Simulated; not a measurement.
# GaPt: the cost of one run

Computed with an electronic-structure code (DFT PBE, scalar-relativistic, plane waves, PAW, unless a step's input says otherwise).

1 further run of the same task is left out (it didn't finish).

### Step 1. The system as given

It takes space group P2_13 (No. 198, cubic). Conventional cell: a = 4.922 Å, b = 4.922 Å, c = 4.922 Å, α = 90.00°, β = 90.00°, γ = 90.00°. Around Ga (site symmetry 3) lie 7 Pt at 2.60 to 2.67 Å. Pt (site symmetry 3) has 7 Ga at 2.60 to 2.67 Å as nearest neighbours.

Coordinates:

```xyz
8
Lattice="4.9219 0.0000 0.0000 0.0000 4.9219 0.0000 0.0000 0.0000 4.9219" Properties=species:S:1:pos:R:3 pbc="T T T"
Ga    0.4576    0.4576    0.4576
Ga    2.0033    4.4642    2.9186
Ga    4.4642    2.9186    2.0033
Ga    2.9186    2.0033    4.4642
Pt    1.9660    1.9660    1.9660
Pt    0.4950    2.9559    4.4269
Pt    2.9559    4.4269    0.4950
Pt    4.4269    0.4950    2.9559
```

The structure comes from the Materials Project (structure only).

### Step 2. A distortion of lower symmetry

Against the listed cell: strain xx, yy, zz, yz, xz, xy = -0.3, -0.3, -0.3, +1.0, -1.0, -1.0 %; atoms moved by 0.03 Å root mean square, at most 0.04 Å.

The input, input.yaml:

```yaml
crystal:
  lattice:
    - [4.9063130829, -0.0492186618, -0.0492186618]
    - [-0.0492186618, 4.9063130829, 0.0492186618]
    - [-0.0492186618, 0.0492186618, 4.9063130829]
  atoms:
    - { symbol: Ga, position: [0.0925025564, 0.0874119997, 0.0931476866] }
    - { symbol: Ga, position: [0.4068523134, 0.9074974436, 0.5874119997] }
    - { symbol: Ga, position: [0.9125880003, 0.5931476866, 0.4074974436] }
    - { symbol: Ga, position: [0.5982508894, 0.4017491106, 0.9017491106] }
    - { symbol: Pt, position: [0.3972129629, 0.4003149053, 0.4051217899] }
    - { symbol: Pt, position: [0.0948782101, 0.6027870371, 0.9003149053] }
    - { symbol: Pt, position: [0.5996850947, 0.9051217899, 0.1027870371] }
    - { symbol: Pt, position: [0.898029973, 0.101970027, 0.601970027] }
basis:
  ecutwfc: 420
kpoints:
  mp_grid: { grid: [6, 6, 6] }
hamiltonian:
  xc: pbe
scf:
  occupations: { method: gaussian, width: 0.1 }
output:
  forces: true
  stress: true
  eigenvalues: true
```

Run with:

```bash
$ dft run input.yaml --threads 1 --pin off --max-ram 2560MiB --backend cpu --events-out ev --progress --plain --runs-dir out
```

**Question.** How long does this run take on 1 thread of an x86-64 CPU, shared host, and how much memory does it need?

About 27 s, with a peak of 0.59 GiB.
